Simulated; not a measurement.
# PNO: one candidate structure

Where does PNO go from the start given, EuBrO type (P4/nmm, No. 129)?

Program: an electronic-structure code. Level of theory: DFT PBE, scalar-relativistic, plane waves, PAW. These are calculated values, not measurements.

1 further run of the same task is left out (set aside as unsound or not needed).

## Step 1: The starting structure

The structure is tetragonal, space group P4/nmm (No. 129). Conventional cell: a = 3.286 Å, b = 3.286 Å, c = 6.711 Å, α = 90.00°, β = 90.00°, γ = 90.00°. P (site symmetry 4mm) has 4 O at 1.91 Å as nearest neighbours. N (site symmetry 4mm) has 4 P at 2.67 Å and 4 O at 2.81 Å as nearest neighbours. Around O (site symmetry -4m2) lie 4 P at 1.91 Å.

As a file:

```
P N O
1.0
     3.28554    0.00000    0.00000
     0.00000    3.28554    0.00000
     0.00000    0.00000    6.71091
P N O
2 2 2
Direct
  0.00000 0.50000 0.14500
  0.50000 0.00000 0.85500
  0.00000 0.50000 0.66000
  0.50000 0.00000 0.34000
  0.00000 0.00000 0.00000
  0.50000 0.50000 0.00000
```

## Step 2: A first look at the start

File input.yaml:

```yaml
crystal:
  lattice:
    - [3.285541536, 0.0, 0.0]
    - [0.0, 3.285541536, 0.0]
    - [0.0, 0.0, 6.7109111649]
  atoms:
    - { symbol: P, position: [0.0, 0.5, 0.145] }
    - { symbol: P, position: [0.5, 0.0, 0.855] }
    - { symbol: "N", position: [0.0, 0.5, 0.66] }
    - { symbol: "N", position: [0.5, 0.0, 0.34] }
    - { symbol: O, position: [0.0, 0.0, 0.0] }
    - { symbol: O, position: [0.5, 0.5, 0.0] }
basis:
  ecutwfc: 420
kpoints:
  mp_grid: { grid: [6, 6, 4] }
hamiltonian:
  xc: pbe
scf:
  occupations: { method: gaussian, width: 0.1 }
  lower_state_search: "off"
output:
  forces: true
  stress: true
  eigenvalues: true
```

On the command line:

```
$ dft run input.yaml --threads 1 --pin off --max-ram 2560MiB --backend cpu --events-out ev --progress --plain --runs-dir out
```

Standard output:

```text
[... 36 lines left out ...]
SCF 1 converged in 8 iterations: F = -3399.821274 eV  dr2 = 3.21e-8
SCF converged after 8 iterations
Free energy (F): -3399.821274 eV
Harris-Foulkes:  -3399.821274 eV  (|F-HF|=1.39e-8)
Internal energy: -3399.786309 eV  (E = F + TS)
E sigma→0 (E₀):  -3399.803791 eV
Entropy (-TS):   -0.034965 eV (-5.827 meV/atom)
Fermi energy:    6.226293 eV
--- Per-component energies (eV) ---
  E_band       = -66.956551
  E_kinetic    = 726.594232
  E_local      = -1782.229365  (includes V_loc(G=0)·N_el)
  E_nonlocal   = 256.015740
  E_hartree    = 650.681586
  E_xc         = -380.295049
  E_vxc        = -449.123677  (∫ρ·V_xc dr)
  E_paw        = -1704.611427  (= ΣΔE_a)
  E_vpaw       = -119.587167  (= ΣTr[D̂ρ^β])
  E_aug_tail   = 0.005061  (compensation charges beyond the density's cutoff)
  E_ewald      = -1165.947087
  E_smearing   = -0.034965  (= −TS)
  E_closure    = -0.000000  (closes the sum)
  Σ components = -3399.821274   (vs F -3399.821274, Δ=0.00e0)
--- Forces (eV/Å), atoms counted from 1 ---
  atom   1  P      0.00000000     0.00000000     4.00824806
  atom   2  P      0.00000000     0.00000000    -4.00824806
  atom   3  N      0.00000000     0.00000000     1.03414548
  atom   4  N      0.00000000     0.00000000    -1.03414548
  atom   5  O      0.00000000     0.00000000     0.00000000
  atom   6  O      0.00000000     0.00000000    -0.00000000
  max |Σ_I F_I| component: 8.33e-17 eV/Å
--- Stress (GPa, compression-positive) ---
       -7.722852       0.000000       0.000000
        0.000000      -7.722852       0.000000
        0.000000       0.000000      -0.460462
  P = ⅓ Tr σ = -5.3021 GPa (-53.021 kbar)
--- Band table (eV; the first three rows and the last of 30) ---
  k-point 0: bands = ["-18.3431", "-13.6969", "-7.5641", "-6.4628", "-4.2939", "-4.2939", "-4.1997", "0.4341", "0.6102", "0.8922", "0.8922", "3.7327", "5.0177", "5.4153", "5.8070", "5.8070", "5.9694", "5.9694", "7.8511", "8.2132", "9.9492", "9.9492"]
  k-point 1: bands = ["-18.3428", "-13.6969", "-7.6944", "-6.1870", "-4.3611", "-4.2934", "-4.2934", "0.4344", "0.5682", "0.8920", "0.8920", "3.6063", "5.0278", "5.5743", "5.5743", "5.9508", "6.2488", "6.2488", "7.6355", "8.0005", "9.8925", "9.8925"]
  k-point 2: bands = ["-18.3426", "-13.6969", "-7.7942", "-5.8972", "-4.5676", "-4.2929", "-4.2929", "0.4348", "0.5294", "0.8913", "0.8913", "3.4929", "5.1288", "5.4612", "5.4612", "6.4098", "6.4098", "6.7812", "6.9569", "7.8508", "9.8332", "9.8332"]
  k-point 29: bands = ["-15.6998", "-15.6998", "-8.1047", "-8.1047", "-5.2454", "-5.2454", "-2.2017", "-2.2017", "1.7856", "1.7856", "2.3875", "2.3875", "4.2931", "4.2931", "4.7430", "4.7430", "5.8531", "5.8531", "10.1803", "10.1803", "11.8258", "11.8258"]
```

It took 0.94 s on 1 thread of AMD EPYC 9R45 (Zen 5), shared host; peak memory 0.4 GiB.

From the probe: pressure -5.3 GPa, largest force 4.01 eV/Å, gap on this mesh none (metal). Stress or forces are large, so a loose relaxation on a coarse mesh comes first.

## Step 3: Rough relaxation on the coarse mesh

Edit input.yaml of step 2 so:

```diff
@@ -8,4 +8,4 @@
     - { symbol: P, position: [0.5, 0.0, 0.855] }
-    - { symbol: "N", position: [0.0, 0.5, 0.66] }
-    - { symbol: "N", position: [0.5, 0.0, 0.34] }
+    - { symbol: "N", position: [0.0, 0.5, 0.66], spin: 1.94 }
+    - { symbol: "N", position: [0.5, 0.0, 0.34], spin: 1.94 }
     - { symbol: O, position: [0.0, 0.0, 0.0] }
@@ -25 +25,9 @@
   eigenvalues: true
+  populations: true
+magnetization:
+  spin_polarized: true
+relax:
+  adjacent_minimum: "off"
+  f_tol: 0.04
+  max_steps: 70
+  cell: { stress_tol: 0.4 }
```

On the command line:

```
$ dft run input.yaml --threads 1 --pin off --max-ram 2560MiB --backend cpu --events-out ev --progress --plain --runs-dir out
```

Standard output:

```text
Warning: RAYON_NUM_THREADS=1 ignored (pool sized by the plan → 1); use --threads N
Engine: dft, x86_64-unknown-linux-gnu
Pseudopotentials: kind: paw
Pseudopotential: P, paw, valence charge 5, recommended cutoff 420 eV (normal), P.paw
Pseudopotential: N, paw, valence charge 5, recommended cutoff 420 eV (normal), N.paw
Pseudopotential: O, paw, valence charge 6, recommended cutoff 420 eV (normal), O.paw
Functional definition: PBE
  parameter kappa = 0.804
  parameter beta = 0.06672455060314922
  exchange = pbe_x(kappa = kappa, mu = beta*pi^2/3)
  correlation = pbe_c(beta = beta)
Crystal: 6 atoms, lattice volume = 72.443 Å³
Basis set: ecut = 420 eV, 1455 PW (Γ), exchange–correlation on 48×48×90 points (8 copies of the dense FFT grid, shifted against one another)
Bands: 24, of which v1, the nominal top of the filled ones, is band 16 counted from 1 (15 counted from 0)
Symmetry: 16 space group operations
Space group: P4/nmm (ITA 129), of the structure as read, at distance tolerance 4.2e-5 Å
Magnetic group: BNS 129.411 (UNI 1071), of the structure as read, at distance tolerance 4.2e-5 Å
k-points: 30 of 144
Non-local potential: P, projectors of the file, l = 0: 2, l = 1: 2, l = 2: 2
Non-local potential: N, projectors of the file, l = 0: 2, l = 1: 2, l = 2: 1
Non-local potential: O, projectors of the file, l = 0: 2, l = 1: 2, l = 2: 1
PAW form: soft (Blöchl's): semilocal exchange-correlation on the pseudo side does not see the compensation charge
PAW one-centre angular grid: P, 110 points (default); XC on 64 Gauss nodes
PAW one-centre angular grid: N, 110 points (default); XC on 64 Gauss nodes
PAW one-centre angular grid: O, 110 points (default); XC on 64 Gauss nodes
Starting moments: Σ|m| = 3.88 μB on 2 of 6 sites
Initial wavefunctions: pseudopotential atomic-orbital guess
Functional: x = pbe(κ = 0.804, μ = 0.2195149727645171), c = pbe(β = 0.06672455060314922)
SCF iter   1: F=—  HF=-3403.962572 eV  |F-HF|=—  |Δ(HF+E_count)|=         —  Δρ=4.57e-2 (↑4.50e-2 ↓4.57e-2)  dr2=1.83e1  dr2_m=4.80e-2  M=3.812 μB ∫|m|=3.817 μB  β_m=0.30  ethr=3.10e-3  ⟨swp⟩=6.6  Hψ=7353  notcnv=0
preconditioner: auto → Kerker (q_TF=auto, 2.381 Å⁻¹)  [metal: Δε(μ)=0.036 eV  Ē_g=11.986 eV  σ=0.100 eV  W_gap=0.20  n_scr=16 (ndim 8)  ℏωp=24.7 eV  f_vac=0.001  D(μ)=2.92/eV (n_scr^D=24)]
spin=Collinear: Kerker preconditioning applied to the charge; magnetization (m = ρ↑ − ρ↓) channel mixes plain (no charge-response kernel on spin).
SCF iter   2: F=—  HF=-3402.209638 eV  |F-HF|=—  |Δ(HF+E_count)|=    1.75e0  Δρ=2.88e-2 (↑2.88e-2 ↓2.49e-2)  dr2=8.50e0  dr2_m=2.71e-2  M=3.999 μB ∫|m|=4.003 μB  β_m=1.00  ethr=3.10e-3  ⟨swp⟩=2.4  Hψ=2604  notcnv=0  defer=159
SCF iter   3: F=—  HF=-3400.967857 eV  |F-HF|=—  |Δ(HF+E_count)|=    1.24e0  Δρ=1.65e-2 (↑1.65e-2 ↓1.41e-2)  dr2=1.39e0  dr2_m=1.17e-2  M=4.000 μB ∫|m|=4.011 μB  β_m=1.00  ethr=3.10e-3  ⟨swp⟩=3.7  Hψ=3118  notcnv=0  defer=152
SCF iter   4: F=—  HF=-3400.682405 eV  |F-HF|=—  |Δ(HF+E_count)|=   2.85e-1  Δρ=5.71e-3 (↑5.71e-3 ↓5.22e-3)  dr2=4.21e-1  dr2_m=5.21e-3  M=4.003 μB ∫|m|=4.056 μB  β_m=1.00  ethr=3.10e-3  ⟨swp⟩=2.4  Hψ=2385  notcnv=0  defer=162
SCF iter   5: F=—  HF=-3400.605016 eV  |F-HF|=—  |Δ(HF+E_count)|=   7.74e-2  Δρ=6.30e-3 (↑6.30e-3 ↓5.57e-3)  dr2=7.27e-2  dr2_m=2.47e-3  M=4.013 μB ∫|m|=4.076 μB  β_m=1.00  ethr=1.31e-3  ⟨swp⟩=2.9  Hψ=2088  notcnv=0  defer=162
SCF iter   6: F=—  HF=-3400.609636 eV  |F-HF|=—  |Δ(HF+E_count)|=   4.62e-3  Δρ=2.58e-3 (↑2.58e-3 ↓1.53e-3)  dr2=1.77e-2  dr2_m=4.31e-4  M=4.011 μB ∫|m|=4.085 μB  β_m=0.30  ethr=2.27e-4  ⟨swp⟩=2.8  Hψ=2786  notcnv=0  defer=164
Mixer restart at iter 6: flushing history
spin-set hold released at iteration 6 (site moments contracting): the magnetisation degrees of freedom join the quasi-Newton model from the next iteration; the mixer history was flushed
SCF iter   7: F=—  HF=-3400.612098 eV  |F-HF|=—  |Δ(HF+E_count)|=   2.46e-3  Δρ=1.58e-3 (↑1.58e-3 ↓1.07e-3)  dr2=9.38e-3  dr2_m=1.99e-4  M=4.012 μB ∫|m|=4.087 μB  β_m=0.59  ethr=5.54e-5  ⟨swp⟩=1.1  Hψ=1278  notcnv=0  defer=164
SCF iter   8: F=—  HF=-3400.616866 eV  |F-HF|=—  |Δ(HF+E_count)|=   4.77e-3  Δρ=5.96e-4 (↑5.96e-4 ↓5.58e-4)  dr2=3.04e-3  dr2_m=3.33e-5  M=4.012 μB ∫|m|=4.093 μB  β_m=0.73  ethr=2.93e-5  ⟨swp⟩=1.5  Hψ=1380  notcnv=0  defer=164
SCF iter   9: F=—  HF=-3400.617706 eV  |F-HF|=—  |Δ(HF+E_count)|=   8.41e-4  Δρ=2.55e-4 (↑1.96e-4 ↓2.55e-4)  dr2=7.75e-4  dr2_m=3.24e-6  M=4.012 μB ∫|m|=4.096 μB  β_m=0.86  ethr=9.51e-6  ⟨swp⟩=2.2  Hψ=1917  notcnv=0  defer=164
SCF iter  10: F=—  HF=-3400.617762 eV  |F-HF|=—  |Δ(HF+E_count)|=   5.55e-5  Δρ=1.19e-4 (↑9.57e-5 ↓1.19e-4)  dr2=1.90e-5  dr2_m=7.39e-7  M=4.013 μB ∫|m|=4.097 μB  β_m=0.86  ethr=2.42e-6  ⟨swp⟩=2.0  Hψ=2020  notcnv=0  defer=164
SCF iter  11: F=—  HF=-3400.617751 eV  |F-HF|=—  |Δ(HF+E_count)|=   1.04e-5  Δρ=6.41e-5 (↑6.41e-5 ↓5.14e-5)  dr2=1.64e-5  dr2_m=1.05e-7  M=4.013 μB ∫|m|=4.097 μB  β_m=0.75  ethr=5.93e-8  ⟨swp⟩=2.1  Hψ=2252  notcnv=0  defer=164
SCF iter  12: F=—  HF=-3400.617750 eV  |F-HF|=—  |Δ(HF+E_count)|=   1.65e-6  Δρ=9.37e-6 (↑9.37e-6 ↓7.26e-6)  dr2=2.08e-7  dr2_m=1.25e-8  M=4.013 μB ∫|m|=4.097 μB  β_m=0.87  ethr=5.13e-8  ⟨swp⟩=2.5  Hψ=1838  notcnv=0  defer=164
iter 13 did not close the SCF: its close was put off until two iterations running show no level that it waits for move by more than its bar (scf_convergence_deferred on its scf_iter line)
SCF iter  13: F=-3400.617750 eV  HF=-3400.617750 eV  |F-HF|=4.82e-9  |Δ(HF+E_count)|=   1.11e-7  Δρ=1.99e-6 (↑1.63e-6 ↓1.99e-6)  dr2=5.17e-9  dr2_m=6.37e-10  M=4.013 μB ∫|m|=4.097 μB  β_m=0.93  ethr=3.13e-10  ⟨swp⟩=12.6  Hψ=8045  notcnv=0
iter 14 did not close the SCF: its close was put off until two iterations running show no level that it waits for move by more than its bar (scf_convergence_deferred on its scf_iter line)
SCF iter  14: F=-3400.617750 eV  HF=-3400.617750 eV  |F-HF|=1.86e-10  |Δ(HF+E_count)|=   6.69e-9  Δρ=5.12e-7 (↑2.30e-7 ↓5.12e-7)  dr2=1.62e-10  dr2_m=5.12e-11  M=4.013 μB ∫|m|=4.097 μB  β_m=0.97  ethr=1.62e-11  ⟨swp⟩=1.4  Hψ=3871  notcnv=0
SCF iter  15: F=-3400.617750 eV  HF=-3400.617750 eV  |F-HF|=1.64e-11  |Δ(HF+E_count)|=  2.77e-10  Δρ=1.53e-7 (↑1.29e-7 ↓1.53e-7)  dr2=4.06e-11  dr2_m=6.20e-12  M=4.013 μB ∫|m|=4.097 μB  ethr=1.00e-12  ⟨swp⟩=1.0  Hψ=3752  notcnv=0
SCF 1 converged in 15 iterations: F = -3400.617750 eV  dr2 = 4.06e-11
relax step   1: F+E_penalty+E_count = -3400.61774993 eV  Δ(F+E_penalty+E_count) = +0.000e0 eV  max|allowed force component| = 3.313e0 eV/Å  Δτ_max = 0.0000 Å  P = +4.551 GPa  Ω = 72.443 Å³  (15 SCF iters, dr2 threshold 1.00e-7 eV, accepted)
[... from here on, the SCF cycles and remarks between the steps are left out ...]
relax step   2: F+E_penalty+E_count = -3401.37803477 eV  Δ(F+E_penalty+E_count) = -7.603e-1 eV  max|allowed force component| = 2.650e0 eV/Å  Δτ_max = 0.1343 Å  P = -1.917 GPa  Ω = 67.933 Å³  energy of the carried Pulay correction = +1.622e-2 eV  (12 SCF iters, dr2 threshold 6.00e-7 eV, accepted)
relax step   3: F+E_penalty+E_count = -3401.92454341 eV  Δ(F+E_penalty+E_count) = -5.465e-1 eV  max|allowed force component| = 1.063e0 eV/Å  Δτ_max = 0.1953 Å  P = -4.183 GPa  Ω = 62.444 Å³  energy of the carried Pulay correction = +3.743e-2 eV  (12 SCF iters, dr2 threshold 6.00e-7 eV, accepted)
relax step   4: F+E_penalty+E_count = -3402.26149697 eV  Δ(F+E_penalty+E_count) = -3.370e-1 eV  max|allowed force component| = 1.306e0 eV/Å  Δτ_max = 0.1945 Å  P = -6.510 GPa  Ω = 58.344 Å³  energy of the carried Pulay correction = +5.444e-2 eV  (10 SCF iters, dr2 threshold 6.00e-7 eV, accepted)
relax step   5: F+E_penalty+E_count = -3402.29386161 eV  Δ(F+E_penalty+E_count) = -3.236e-2 eV  max|allowed force component| = 4.197e-1 eV/Å  Δτ_max = 0.0323 Å  P = -6.185 GPa  Ω = 58.646 Å³  energy of the carried Pulay correction = +5.315e-2 eV  (8 SCF iters, dr2 threshold 6.00e-7 eV, accepted)
relax step   6: F+E_penalty+E_count = -3402.35071648 eV  Δ(F+E_penalty+E_count) = -5.685e-2 eV  max|allowed force component| = 2.487e-1 eV/Å  Δτ_max = 0.0501 Å  P = -3.357 GPa  Ω = 58.630 Å³  energy of the carried Pulay correction = +5.322e-2 eV  (10 SCF iters, dr2 threshold 6.00e-7 eV, accepted)
relax step   7: F+E_penalty+E_count = -3402.37425446 eV  Δ(F+E_penalty+E_count) = -2.354e-2 eV  max|allowed force component| = 3.587e-2 eV/Å  Δτ_max = 0.0513 Å  P = -0.031 GPa  Ω = 58.616 Å³  energy of the carried Pulay correction = +5.328e-2 eV  (8 SCF iters, dr2 threshold 6.00e-7 eV, accepted)
relax step   8: F+E_penalty+E_count = -3402.35585761 eV  Δ(F+E_penalty+E_count) = +1.840e-2 eV  max|allowed force component| = 3.792e-2 eV/Å  Δτ_max = 0.0000 Å  P = -0.692 GPa  Ω = 58.616 Å³  stress off target by 7.59e-1 GPa  SCF on the basis re-selected at this cell (its energy is not comparable with the rows above)  (7 SCF iters)
relax step   9: F+E_penalty+E_count = -3402.35884600 eV  Δ(F+E_penalty+E_count) = -2.988e-3 eV  max|allowed force component| = 1.265e-2 eV/Å  Δτ_max = 0.0097 Å  P = -0.182 GPa  Ω = 58.110 Å³  energy of the carried Pulay correction = +2.157e-3 eV  (7 SCF iters, dr2 threshold 6.00e-7 eV, accepted)
relax step  10: F+E_penalty+E_count = -3402.35668889 eV  Δ(F+E_penalty+E_count) = +2.157e-3 eV  max|allowed force component| = 1.296e-2 eV/Å  Δτ_max = 0.0000 Å  P = -0.230 GPa  Ω = 58.110 Å³  stress off target by 2.68e-1 GPa  SCF on the basis re-selected at this cell (its energy is not comparable with the rows above)  (4 SCF iters)
basis re-selected at this cell: Δ(F+E_penalty+E_count) = +2.157e-3 eV, ΔP = -0.048 GPa vs the last step (what re-selecting the basis moved, of the pressure what is left beyond the Pulay correction that the steps carried, after the strain that the cell walked since its last selection, with what the two solves' SCF thresholds leave and, on support functions, any second-order correction that the steps lacked; it is no measure of the basis error at this ecutwfc). This SCF's stress stands 2.68e-1 GPa from its target on what of the cell is left free (relax.cell.stress_tol is 4.00e-1 GPa) and its largest allowed force component is 1.30e-2 eV/Å (relax.f_tol is 4.00e-2 eV/Å): within both
SCF converged after 4 iterations
Magnetization: 1.3660 μB (16.6830 up, 15.3170 down)
Absolute magnetization: 1.4776 μB (∫|ρ↑−ρ↓|, with the PAW one-centre terms)
Spin contamination: 0.0724 ħ² per cell (⟨S²⟩ above its minimum at these occupations)
Per-site moments (μB) at R_I (Å): [(-0.010348157016981692, 0.7952429783448401), (-0.01034815701698169, 0.7952429783448405), (0.5646340117800165, 0.9401485022311185), (0.5646340117800169, 0.9401485022311189), (0.048361911786309865, 0.7952429783448401), (0.048361911786309844, 0.7952429783448401)]
Free energy (F): -3402.356689 eV
Harris-Foulkes:  -3402.356689 eV  (|F-HF|=4.12e-10)
Internal energy: -3402.350530 eV  (E = F + TS)
E sigma→0 (E₀):  -3402.353610 eV
Entropy (-TS):   -0.006158 eV (-1.026 meV/atom)
Fermi energy:    9.057094 eV
--- Per-component energies (eV) ---
  E_band       = 31.061840
  E_kinetic    = 745.082925
  E_local      = -1596.497024  (includes V_loc(G=0)·N_el)
  E_nonlocal   = 252.820413
  E_hartree    = 604.778656
  E_xc         = -387.297542
  E_vxc        = -458.759451  (∫ρ·V_xc dr)
  E_paw        = -1705.707996  (= ΣΔE_a)
  E_vpaw       = -121.145922  (= ΣTr[D̂ρ^β])
  E_aug_tail   = 0.004973  (compensation charges beyond the density's cutoff)
  E_ewald      = -1315.534935
  E_smearing   = -0.006158  (= −TS)
  E_closure    = 0.000000  (closes the sum)
  Σ components = -3402.356689   (vs F -3402.356689, Δ=0.00e0)
--- Forces (eV/Å), atoms counted from 1 ---
  atom   1  P      0.00000000     0.00000000     0.01035128
  atom   2  P      0.00000000     0.00000000    -0.01035128
  atom   3  N      0.00000000     0.00000000     0.01295852
  atom   4  N      0.00000000     0.00000000    -0.01295852
  atom   5  O      0.00000000     0.00000000     0.00000000
  atom   6  O      0.00000000     0.00000000    -0.00000000
  max |Σ_I F_I| component: 8.33e-17 eV/Å
--- Stress (GPa, compression-positive) ---
       -0.268141       0.000000       0.000000
        0.000000      -0.268141       0.000000
        0.000000       0.000000      -0.152972
  P = ⅓ Tr σ = -0.2298 GPa (-2.298 kbar)
--- Band table (eV; the first three rows and the last of 60) ---
  k-point 0 ↑: bands = ["-15.0974", "-8.7318", "-7.1569", "-5.6091", "-0.6784", "0.1628", "0.1628", "4.2608", "4.6930", "6.1512", "6.1512", "6.4020", "6.9316", "7.3367", "7.3367", "7.5524", "7.5524", "8.2045", "12.3302", "13.5550", "14.9351", "14.9351", "16.7118", "16.7118"]
  k-point 1 ↑: bands = ["-15.0955", "-8.7318", "-7.3142", "-5.3245", "-0.8706", "0.1651", "0.1651", "4.2597", "4.5285", "6.0230", "6.0923", "6.0923", "7.2364", "7.2364", "7.6731", "7.7401", "7.7401", "8.4265", "12.0649", "13.3569", "14.9072", "14.9072", "16.6792", "16.6792"]
  k-point 2 ↑: bands = ["-15.0936", "-8.7318", "-7.4398", "-5.0569", "-1.0780", "0.1677", "0.1677", "4.2597", "4.4066", "5.8206", "6.0369", "6.0369", "7.1911", "7.1911", "7.8709", "7.8709", "8.4008", "8.4933", "11.7765", "13.1352", "14.8783", "14.8783", "16.6472", "16.6472"]
  k-point 29 ↓: bands = ["-11.4303", "-11.4303", "-4.3352", "-4.3352", "-2.4859", "-2.4859", "0.1547", "0.1547", "4.3570", "4.3570", "4.8218", "4.8218", "6.9324", "6.9324", "8.2903", "8.2903", "9.0056", "9.0056", "15.1402", "15.1402", "15.9387", "15.9387", "17.6858", "17.6858"]
--- Relaxed structure (8 steps of the walk, 8 accepted, 2 SCFs on fresh bases) ---
  F+E_penalty+E_count = -3402.35668889 eV   max|allowed force component| = 1.296e-2 eV/Å   (the final SCF, on the basis selected at the relaxed cell)
  cell:  # Å, volume = 58.1103 Å³
    - [3.037032041440161, -6.071681301169864e-34, 0.0]
    - [-6.071681301169864e-34, 3.037032041440161, 0.0]
    - [0.0, 0.0, 6.3001960582437055]
  atoms:
    - { symbol: P, position: [6.579298180183261e-35, 0.5, 0.18852654854407105] }
    - { symbol: P, position: [0.5, 5.190165617777961e-36, 0.8114734514559288] }
    - { symbol: N, position: [2.549287229908595e-35, 0.5, 0.6903074317793226] }
    - { symbol: N, position: [0.5, -2.1371270190850672e-36, 0.30969256822067737] }
    - { symbol: O, position: [-1.0365066042562492e-34, 2.1676574050719795e-35, 0.0] }
    - { symbol: O, position: [0.5, 0.5, 0.0] }
--- Löwdin populations: 6 sites ---
  site symbol       q [e]    m [muB]
     0      P      3.6832    -0.0365
     1      P      3.6832    -0.0365
     2      N      5.5335     0.6801
     3      N      5.5335     0.6801
     4      O      6.5722     0.0419
     5      O      6.5722     0.0419
  spilling = 0.013193 (of n_electrons = 32.000000)
```

Wall time 20 s (1 thread of AMD EPYC 9R45 (Zen 5), shared host); peak memory 0.45 GiB.

Step by step:

| step | E - E(step 1) (eV/cell) | largest force component (eV/Å) | pressure (GPa) | volume (Å³) |
| --- | --- | --- | --- | --- |
| 1 | 0.0000 | 3.3126 | 4.55 | 72.44 |
| 2 | -0.7603 | 2.6502 | -1.92 | 67.93 |
| 3 | -1.3068 | 1.0628 | -4.18 | 62.44 |
| 4 | -1.6437 | 1.3063 | -6.51 | 58.34 |
| 5 | -1.6761 | 0.4197 | -6.18 | 58.65 |
| 6 | -1.7330 | 0.2487 | -3.36 | 58.63 |
| 7 | -1.7565 | 0.0359 | -0.03 | 58.62 |
| 8 | -1.7381 | 0.0379 | -0.69 | 58.62 |
| 9 | -1.7411 | 0.0126 | -0.18 | 58.11 |
| 10 | -1.7389 | 0.0130 | -0.23 | 58.11 |

Step 1 is the start. Steps 8, 10 each repeat the geometry before them on a plane-wave basis chosen anew, so the energy can jump there without any move.

|  | before | after | change |
| --- | --- | --- | --- |
| a (Å) | 3.286 | 3.037 | -7.6 % |
| b (Å) | 3.286 | 3.037 | -7.6 % |
| c (Å) | 6.711 | 6.300 | -6.1 % |
| volume (Å³/atom) | 12.07 | 9.69 | -19.8 % |
| shortest distance (Å) | 1.909 | 1.928 | +1.0 % |
| space group (0.01 Å) | P4/nmm | P4/nmm | same |

The run keeps the 16 symmetry operations of the start, so it could not have lowered the symmetry.

By site:

```
atom  moment in the atom's sphere (μB)  Löwdin electrons
  P1                             -0.01              3.68
  P2                             -0.01              3.68
  N3                              0.56              5.53
  N4                              0.56              5.53
  O5                              0.05              6.57
  O6                              0.05              6.57
```

The Löwdin counts miss 0.42 of the 32 electrons, which the atomic orbitals do not span, so they are no charges.

(Part 1 of 2 ends here.)
